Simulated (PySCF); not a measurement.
# B2H6NP: core binding energies at several levels of theory, part 2 of 3

PySCF 2.14.0. Atoms count from 0. Earlier steps stand in the parts before.

## 6. X-ray photoelectron lines: PBE, X2C

Job settings and geometry (Å):

```
{"job": {"kind": "xps", "xc": "PBE"}, "charge": 0, "multiplicity": 1}
B      1.976754    -0.133141     0.051358
P      0.504966    -0.956729     0.732515
B     -1.230287    -0.255007     0.425469
N     -1.431454     1.102722     0.213959
H      2.997728    -0.748023    -0.128922
H      1.928867     1.063984    -0.113486
H      0.507979    -2.361870     0.609669
H     -2.168969    -1.013989     0.459807
H     -2.352741     1.497850     0.080466
H     -0.682499     1.782396     0.168846
```

Method: delta-SCF UKS PBE, pcX-2 on the ionised atom, pcseg-1 elsewhere, spin-free X2C.

The log of the run:

```text
ground state, core basis on atom 0 (B), 121 functions
  cycle   1  E = -449.83105940  |g| = 4.15e-01
  cycle   2  E = -449.76223944  |g| = 6.52e-01
  cycle   3  E = -449.87756521  |g| = 1.34e-01
  cycle   4  E = -449.88324636  |g| = 2.67e-02
  cycle   5  E = -449.88345374  |g| = 8.59e-03
  cycle   6  E = -449.88348211  |g| = 3.19e-03
  cycle   7  E = -449.88348459  |g| = 1.26e-03
  cycle   8  E = -449.88348517  |g| = 2.75e-04
  E(ground) = -449.88328848 Eh
hole in B 1s of atom 0
  cycle   1  E = -442.29668784  |g| = 1.17e+00
  cycle   2  E = -440.23213158  |g| = 2.09e+00
  cycle   3  E = -442.50024589  |g| = 6.37e-01
  cycle   4  E = -442.62617533  |g| = 4.68e-01
  cycle   5  E = -442.73123786  |g| = 1.62e-01
  cycle   6  E = -442.74265783  |g| = 7.63e-02
  cycle   7  E = -442.74552673  |g| = 4.91e-02
  cycle   8  E = -442.74739049  |g| = 9.40e-03
  cycle   9  E = -442.74758810  |g| = 6.78e-03
  cycle  10  E = -442.74775502  |g| = 2.58e-03
  cycle  11  E = -442.74776789  |g| = 6.54e-04
  cycle  12  E = -442.74776885  |g| = 2.52e-04
  E(ion) = -442.74756856 Eh   <S^2> = 0.9616   hole on atom = 1.000   binding energy = 194.173 eV
ground state, core basis on atom 1 (P), 132 functions
  cycle   1  E = -449.98544893  |g| = 3.08e-01
  cycle   2  E = -449.98549904  |g| = 3.79e-02
  cycle   3  E = -449.98537749  |g| = 3.47e-02
  cycle   4  E = -449.98556498  |g| = 1.53e-02
  cycle   5  E = -449.98562790  |g| = 2.77e-03
  cycle   6  E = -449.98563046  |g| = 4.60e-04
  E(ground) = -449.98571419 Eh
hole in P 1s of atom 1
  cycle   1  E = -369.97540121  |g| = 4.79e+00
  cycle   2  E = -369.80841380  |g| = 2.46e+00
  cycle   3  E = -369.85470872  |g| = 1.36e+00
  cycle   4  E = -370.91180138  |g| = 5.86e-01
  cycle   5  E = -371.08604940  |g| = 3.02e-01
  cycle   6  E = -371.12717398  |g| = 1.15e-01
  cycle   7  E = -371.13242665  |g| = 5.19e-02
  cycle   8  E = -371.13403654  |g| = 4.77e-03
  cycle   9  E = -371.13404732  |g| = 1.73e-03
  cycle  10  E = -371.13404943  |g| = 4.45e-04
  E(ion) = -371.13406135 Eh   <S^2> = 0.7514   hole on atom = 1.000   binding energy = 2145.663 eV
hole in P 2p of atom 1
  cycle   1  E = -444.61701246  |g| = 1.38e+00
  cycle   2  E = -444.23721569  |g| = 1.42e+00
  cycle   3  E = -444.88630302  |g| = 4.43e-01
  cycle   4  E = -444.97516953  |g| = 2.47e-01
  cycle   5  E = -445.00118267  |g| = 8.90e-02
  cycle   6  E = -445.00545568  |g| = 2.02e-02
  cycle   7  E = -445.00571731  |g| = 4.10e-03
  cycle   8  E = -445.00572650  |g| = 1.53e-03
  cycle   9  E = -445.00572769  |g| = 3.00e-04
  E(ion) = -445.00577132 Eh   <S^2> = 0.7517   hole on atom = 1.001   binding energy = 135.511 eV
  2p3/2 = 135.172 eV   2p1/2 = 136.059 eV
ground state, core basis on atom 2 (B), 121 functions
  cycle   1  E = -449.88554282  |g| = 5.65e-02
  cycle   2  E = -449.88534004  |g| = 2.66e-02
  cycle   3  E = -449.88497817  |g| = 3.95e-02
  cycle   4  E = -449.88560809  |g| = 4.00e-03
  cycle   5  E = -449.88561533  |g| = 4.83e-04
  E(ground) = -449.88555584 Eh
hole in B 1s of atom 2
  cycle   1  E = -442.28684348  |g| = 1.18e+00
  cycle   2  E = -440.34356158  |g| = 2.02e+00
  cycle   3  E = -442.47195201  |g| = 5.74e-01
  cycle   4  E = -442.51081175  |g| = 5.88e-01
  cycle   5  E = -442.71518402  |g| = 1.05e-01
  cycle   6  E = -442.71660015  |g| = 8.04e-02
  cycle   7  E = -442.72137871  |g| = 9.36e-03
  cycle   8  E = -442.72144047  |g| = 3.41e-03
  cycle   9  E = -442.72145005  |g| = 1.31e-03
  cycle  10  E = -442.72145211  |g| = 4.33e-04
  E(ion) = -442.72138893 Eh   <S^2> = 0.7781   hole on atom = 1.000   binding energy = 194.947 eV
ground state, core basis on atom 3 (N), 121 functions
  cycle   1  E = -449.90172239  |g| = 9.12e-02
  cycle   2  E = -449.90143777  |g| = 4.06e-02
  cycle   3  E = -449.90095051  |g| = 6.18e-02
  cycle   4  E = -449.90180751  |g| = 3.18e-03
  cycle   5  E = -449.90181185  |g| = 4.00e-04
  E(ground) = -449.90163076 Eh
hole in N 1s of atom 3
  cycle   1  E = -434.33380698  |g| = 1.88e+00
  cycle   2  E = -432.33282702  |g| = 2.61e+00
  cycle   3  E = -434.74278972  |g| = 5.84e-01
  cycle   4  E = -434.63965816  |g| = 6.97e-01
  cycle   5  E = -435.02294983  |g| = 1.23e-01
  cycle   6  E = -435.02653782  |g| = 9.36e-02
  cycle   7  E = -435.03320442  |g| = 1.74e-02
  cycle   8  E = -435.03342490  |g| = 2.55e-03
  cycle   9  E = -435.03343052  |g| = 6.72e-04
  cycle  10  E = -435.03343099  |g| = 2.52e-04
  E(ion) = -435.03332726 Eh   <S^2> = 0.7581   hole on atom = 1.000   binding energy = 404.587 eV
```

It took 15 s on 1 thread of Arm Neoverse V1, shared host; peak memory 0.47 GiB.

Binding energies by hole, beside the orbital energy of the ground state; the difference holds orbital relaxation and, for a density functional, its self-interaction error:

```csv
hole,stands for,environment,ΔSCF (eV; 2p as the shell's mean),−ε (eV),⟨S²⟩
B1s on B0,B0,"boron bonded to P, 2 H",194.17 (doubtful),177.1,0.962
P1s on P1,P1,"phosphorus bonded to 2 B, H",2145.66,2081.0,0.751
P2p on P1,P1,"phosphorus bonded to 2 B, H",135.47,122.5,0.752
B1s on B2,B2,"boron bonded to N, P, H",194.95,177.4,0.778
N1s on N3,N3,"nitrogen bonded to B, 2 H",404.59,381.2,0.758
```

Doubtful: the ion did not converge, its hole moved, or its ⟨S²⟩ is well above 0.75.

With the spin-orbit splitting: P1 2p3/2 135.17, 2p1/2 136.06 eV. The table gives each 2p level as the mean over the whole 2p shell (two parts 2p3/2, one part 2p1/2), which differs a little from the single hole in the log.

## 7. Core-electron binding energies: HF, X2C

Same as in step 6 but for these lines:

```diff
@@ -1,2 +1,2 @@
-{"job": {"kind": "xps", "xc": "PBE"}, "charge": 0, "multiplicity": 1}
+{"job": {"kind": "xps", "xc": "HF"}, "charge": 0, "multiplicity": 1}
 B      1.976754    -0.133141     0.051358
```

Method: delta-SCF UKS HF, pcX-2 on the ionised atom, pcseg-1 elsewhere, spin-free X2C.

The log of the run:

```text
ground state, core basis on atom 0 (B), 121 functions
  cycle   1  E = -448.76935560  |g| = 3.25e-01
  cycle   2  E = -448.81659946  |g| = 8.65e-02
  cycle   3  E = -448.82076761  |g| = 2.60e-02
  cycle   4  E = -448.82105179  |g| = 8.48e-03
  cycle   5  E = -448.82108929  |g| = 2.65e-03
  cycle   6  E = -448.82109710  |g| = 1.06e-03
  cycle   7  E = -448.82109843  |g| = 2.91e-04
  E(ground) = -448.82109843 Eh
hole in B 1s of atom 0
  cycle   1  E = -441.20970135  |g| = 1.14e+00
  cycle   2  E = -441.36555812  |g| = 7.31e-01
  cycle   3  E = -441.62013407  |g| = 1.77e-01
  cycle   4  E = -441.63956503  |g| = 3.20e-02
  cycle   5  E = -441.64175279  |g| = 2.52e-02
  cycle   6  E = -441.64404803  |g| = 2.68e-02
  cycle   7  E = -441.64229341  |g| = 2.48e-02
  cycle   8  E = -441.63709111  |g| = 1.46e-02
  cycle   9  E = -441.63677414  |g| = 7.65e-03
  cycle  10  E = -441.63682514  |g| = 2.63e-03
  cycle  11  E = -441.63683557  |g| = 1.04e-03
  cycle  12  E = -441.63683766  |g| = 5.37e-04
  cycle  13  E = -441.63683803  |g| = 1.73e-04
  E(ion) = -441.63683803 Eh   <S^2> = 0.8089   hole on atom = 1.000   binding energy = 195.494 eV
ground state, core basis on atom 1 (P), 132 functions
  cycle   1  E = -448.92405764  |g| = 8.32e-02
  cycle   2  E = -448.92421941  |g| = 6.56e-03
  cycle   3  E = -448.92422715  |g| = 1.73e-03
  cycle   4  E = -448.92422821  |g| = 6.13e-04
  cycle   5  E = -448.92422849  |g| = 2.28e-04
  E(ground) = -448.92422849 Eh
hole in P 1s of atom 1
  cycle   1  E = -368.79111153  |g| = 4.68e+00
  cycle   2  E = -369.78442718  |g| = 1.08e+00
  cycle   3  E = -369.91194821  |g| = 1.09e-01
  cycle   4  E = -369.91544143  |g| = 2.36e-02
  cycle   5  E = -369.91569579  |g| = 6.79e-03
  cycle   6  E = -369.91573398  |g| = 2.78e-03
  cycle   7  E = -369.91574636  |g| = 1.29e-03
  cycle   8  E = -369.91575071  |g| = 5.06e-04
  cycle   9  E = -369.91575138  |g| = 2.19e-04
  E(ion) = -369.91575138 Eh   <S^2> = 0.7543   hole on atom = 1.000   binding energy = 2149.930 eV
hole in P 2p of atom 1
  cycle   1  E = -443.56924149  |g| = 1.35e+00
  cycle   2  E = -443.89957971  |g| = 4.82e-01
  cycle   3  E = -443.94786941  |g| = 3.22e-02
  cycle   4  E = -443.94850381  |g| = 1.56e-02
  cycle   5  E = -443.94865947  |g| = 5.94e-03
  cycle   6  E = -443.94871076  |g| = 2.67e-03
  cycle   7  E = -443.94872556  |g| = 1.06e-03
  cycle   8  E = -443.94872850  |g| = 4.10e-04
  E(ion) = -443.94872850 Eh   <S^2> = 0.7587   hole on atom = 1.002   binding energy = 135.390 eV
  2p3/2 = 135.116 eV   2p1/2 = 135.968 eV
ground state, core basis on atom 2 (B), 121 functions
  cycle   1  E = -448.82340625  |g| = 2.42e-02
  cycle   2  E = -448.82350277  |g| = 3.93e-03
  cycle   3  E = -448.82350951  |g| = 1.35e-03
  cycle   4  E = -448.82351041  |g| = 4.59e-04
  E(ground) = -448.82351041 Eh
hole in B 1s of atom 2
  cycle   1  E = -441.20422685  |g| = 1.16e+00
  cycle   2  E = -441.43783538  |g| = 6.11e-01
  cycle   3  E = -441.60723337  |g| = 1.39e-01
  cycle   4  E = -441.61790986  |g| = 2.46e-02
  cycle   5  E = -441.61874240  |g| = 1.52e-02
  cycle   6  E = -441.61925710  |g| = 1.07e-02
  cycle   7  E = -441.61966161  |g| = 7.23e-03
  cycle   8  E = -441.61992851  |g| = 5.78e-03
  cycle   9  E = -441.62020713  |g| = 4.29e-03
  cycle  10  E = -441.62043555  |g| = 2.94e-03
  cycle  11  E = -441.62052607  |g| = 2.01e-03
  cycle  12  E = -441.62058567  |g| = 1.21e-03
  cycle  13  E = -441.62060696  |g| = 6.71e-04
  cycle  14  E = -441.62061237  |g| = 2.98e-04
  E(ion) = -441.62061237 Eh   <S^2> = 0.8796   hole on atom = 1.000   binding energy = 196.001 eV
ground state, core basis on atom 3 (N), 121 functions
  cycle   1  E = -448.84012906  |g| = 2.76e-02
  cycle   2  E = -448.84017883  |g| = 3.63e-03
  cycle   3  E = -448.84018143  |g| = 2.09e-03
  cycle   4  E = -448.84018227  |g| = 2.77e-04
  E(ground) = -448.84018227 Eh
hole in N 1s of atom 3
  cycle   1  E = -433.26439141  |g| = 1.84e+00
  cycle   2  E = -433.70335430  |g| = 9.78e-01
  cycle   3  E = -433.95281347  |g| = 1.00e-01
  cycle   4  E = -433.95657576  |g| = 2.10e-02
  cycle   5  E = -433.95712355  |g| = 1.04e-02
  cycle   6  E = -433.95729681  |g| = 3.72e-03
  cycle   7  E = -433.95731865  |g| = 1.35e-03
  cycle   8  E = -433.95732156  |g| = 3.49e-04
  E(ion) = -433.95732156 Eh   <S^2> = 0.7743   hole on atom = 1.000   binding energy = 404.983 eV
```

Run time: 12 s. Hardware: 1 thread of Arm Neoverse V1, shared host; peak memory 0.47 GiB.

Binding energies by hole, beside the orbital energy of the ground state; the difference holds orbital relaxation and, for a density functional, its self-interaction error:

```csv
hole,stands for,environment,ΔSCF (eV; 2p as the shell's mean),−ε (eV),⟨S²⟩
B1s on B0,B0,"boron bonded to P, 2 H",195.49,207.1,0.809
P1s on P1,P1,"phosphorus bonded to 2 B, H",2149.93,2180.5,0.754
P2p on P1,P1,"phosphorus bonded to 2 B, H",135.40,145.7,0.759
B1s on B2,B2,"boron bonded to N, P, H",196.00 (doubtful),207.3,0.880
N1s on N3,N3,"nitrogen bonded to B, 2 H",404.98,423.8,0.774
```

Doubtful: the ion did not converge, its hole moved, or its ⟨S²⟩ is well above 0.75.

With the spin-orbit splitting: P1 2p3/2 135.12, 2p1/2 135.97 eV. The table gives each 2p level as the mean over the whole 2p shell (two parts 2p3/2, one part 2p1/2), which differs a little from the single hole in the log.

## 8. X-ray photoelectron lines: SCAN, X2C

Same as in step 7 but for these lines:

```diff
@@ -1,2 +1,2 @@
-{"job": {"kind": "xps", "xc": "HF"}, "charge": 0, "multiplicity": 1}
+{"job": {"kind": "xps", "basis": "pcX-1"}, "charge": 0, "multiplicity": 1}
 B      1.976754    -0.133141     0.051358
```

Level: delta-SCF UKS SCAN, pcX-1 on the ionised atom, pcseg-1 elsewhere, spin-free X2C.

The log of the run:

```text
ground state, core basis on atom 0 (B), 100 functions
  cycle   1  E = -450.09707342  |g| = 3.94e-01
  cycle   2  E = -450.06518423  |g| = 5.35e-01
  cycle   3  E = -450.13764011  |g| = 1.02e-01
  cycle   4  E = -450.14086616  |g| = 1.89e-02
  cycle   5  E = -450.14096413  |g| = 7.87e-03
  cycle   6  E = -450.14097759  |g| = 4.34e-03
  cycle   7  E = -450.14098646  |g| = 1.21e-03
  cycle   8  E = -450.14098520  |g| = 2.11e-04
  E(ground) = -450.16907866 Eh
hole in B 1s of atom 0
  cycle   1  E = -442.53571663  |g| = 1.16e+00
  cycle   2  E = -440.91811589  |g| = 1.87e+00
  cycle   3  E = -442.74673751  |g| = 5.83e-01
  cycle   4  E = -442.90475580  |g| = 3.39e-01
  cycle   5  E = -442.96923329  |g| = 8.54e-02
  cycle   6  E = -442.97467724  |g| = 4.00e-02
  cycle   7  E = -442.97652748  |g| = 3.32e-02
  cycle   8  E = -442.97780565  |g| = 1.78e-02
  cycle   9  E = -442.97890081  |g| = 1.50e-02
  cycle  10  E = -442.97931539  |g| = 3.92e-03
  cycle  11  E = -442.97932636  |g| = 1.32e-03
  cycle  12  E = -442.97932765  |g| = 5.43e-04
  cycle  13  E = -442.97932862  |g| = 1.66e-04
  E(ion) = -443.00846719 Eh   <S^2> = 1.1862   hole on atom = 1.000   binding energy = 194.850 eV
ground state, core basis on atom 1 (P), 112 functions
  cycle   1  E = -450.25833503  |g| = 2.12e-01
  cycle   2  E = -450.25798066  |g| = 4.53e-02
  cycle   3  E = -450.25681717  |g| = 7.43e-02
  cycle   4  E = -450.25869383  |g| = 8.72e-03
  cycle   5  E = -450.25871923  |g| = 3.17e-03
  cycle   6  E = -450.25872454  |g| = 4.53e-04
  E(ground) = -450.25488380 Eh
hole in P 1s of atom 1
  cycle   1  E = -370.11643861  |g| = 4.72e+00
  cycle   2  E = -370.39986368  |g| = 2.10e+00
  cycle   3  E = -370.71977148  |g| = 9.43e-01
  cycle   4  E = -371.17898737  |g| = 3.82e-01
  cycle   5  E = -371.25511347  |g| = 1.71e-01
  cycle   6  E = -371.26925542  |g| = 5.29e-02
  cycle   7  E = -371.27040264  |g| = 1.96e-02
  cycle   8  E = -371.27064950  |g| = 3.74e-03
  cycle   9  E = -371.27065676  |g| = 1.45e-03
  cycle  10  E = -371.27065814  |g| = 2.06e-04
  E(ion) = -371.26743544 Eh   <S^2> = 0.7517   hole on atom = 1.000   binding energy = 2149.358 eV
hole in P 2p of atom 1
  cycle   1  E = -444.84485052  |g| = 1.38e+00
  cycle   2  E = -444.74736054  |g| = 1.17e+00
  cycle   3  E = -445.17468341  |g| = 3.17e-01
  cycle   4  E = -445.22122819  |g| = 1.68e-01
  cycle   5  E = -445.23414936  |g| = 5.30e-02
  cycle   6  E = -445.23566551  |g| = 1.32e-02
  cycle   7  E = -445.23575248  |g| = 6.65e-03
  cycle   8  E = -445.23578333  |g| = 1.43e-03
  cycle   9  E = -445.23578556  |g| = 7.26e-04
  cycle  10  E = -445.23578645  |g| = 2.35e-04
  E(ion) = -445.24347779 Eh   <S^2> = 0.7537   hole on atom = 1.002   binding energy = 136.367 eV
  2p3/2 = 136.020 eV   2p1/2 = 136.904 eV
ground state, core basis on atom 2 (B), 100 functions
  cycle   1  E = -450.14087993  |g| = 4.98e-02
  cycle   2  E = -450.13965424  |g| = 7.14e-02
  cycle   3  E = -450.14149611  |g| = 1.51e-02
  cycle   4  E = -450.14158056  |g| = 4.43e-03
  cycle   5  E = -450.14159000  |g| = 7.33e-04
  cycle   6  E = -450.14158924  |g| = 2.30e-04
  E(ground) = -450.16922695 Eh
hole in B 1s of atom 2
  cycle   1  E = -442.52442215  |g| = 1.17e+00
  cycle   2  E = -441.00851903  |g| = 1.80e+00
  cycle   3  E = -442.72296254  |g| = 5.38e-01
  cycle   4  E = -442.83527098  |g| = 4.27e-01
  cycle   5  E = -442.93974259  |g| = 1.00e-01
  cycle   6  E = -442.94358622  |g| = 4.36e-02
  cycle   7  E = -442.94500874  |g| = 1.05e-02
  cycle   8  E = -442.94514487  |g| = 6.73e-03
  cycle   9  E = -442.94521254  |g| = 3.94e-03
  cycle  10  E = -442.94524713  |g| = 1.96e-03
  cycle  11  E = -442.94525399  |g| = 5.87e-04
  cycle  12  E = -442.94525401  |g| = 4.49e-04
  E(ion) = -442.97410546 Eh   <S^2> = 0.8181   hole on atom = 1.000   binding energy = 195.789 eV
ground state, core basis on atom 3 (N), 100 functions
  cycle   1  E = -450.14325268  |g| = 3.79e-02
  cycle   2  E = -450.14261157  |g| = 6.36e-02
  cycle   3  E = -450.14350136  |g| = 3.93e-03
  cycle   4  E = -450.14350279  |g| = 1.86e-03
  cycle   5  E = -450.14350552  |g| = 3.97e-04
  E(ground) = -450.16772457 Eh
hole in N 1s of atom 3
  cycle   1  E = -434.54668366  |g| = 1.85e+00
  cycle   2  E = -433.74244088  |g| = 2.06e+00
  cycle   3  E = -435.10370982  |g| = 4.71e-01
  cycle   4  E = -435.10692856  |g| = 4.14e-01
  cycle   5  E = -435.24092059  |g| = 5.49e-02
  cycle   6  E = -435.24316632  |g| = 1.08e-02
  cycle   7  E = -435.24323591  |g| = 5.71e-03
  cycle   8  E = -435.24326098  |g| = 1.68e-03
  cycle   9  E = -435.24326417  |g| = 6.01e-04
  cycle  10  E = -435.24326320  |g| = 2.12e-04
  E(ion) = -435.26681948 Eh   <S^2> = 0.7635   hole on atom = 1.000   binding energy = 405.474 eV
```

Wall time 19 s (1 thread of Arm Neoverse V1, shared host); peak memory 0.47 GiB.

The holes in one table. −ε is the ground-state orbital energy:

```csv
hole,stands for,environment,ΔSCF (eV; 2p as the shell's mean),−ε (eV),⟨S²⟩
B1s on B0,B0,"boron bonded to P, 2 H",194.85 (doubtful),180.0,1.186
P1s on P1,P1,"phosphorus bonded to 2 B, H",2149.36,2092.3,0.752
P2p on P1,P1,"phosphorus bonded to 2 B, H",136.31,125.4,0.754
B1s on B2,B2,"boron bonded to N, P, H",195.79,180.3,0.818
N1s on N3,N3,"nitrogen bonded to B, 2 H",405.47,386.2,0.764
```

Doubtful: the ion did not converge, its hole moved, or its ⟨S²⟩ is well above 0.75.

With the spin-orbit splitting: P1 2p3/2 136.02, 2p1/2 136.90 eV. The table gives each 2p level as the mean over the whole 2p shell (two parts 2p3/2, one part 2p1/2), which differs a little from the single hole in the log.

(Continued in part 3 of 3.)
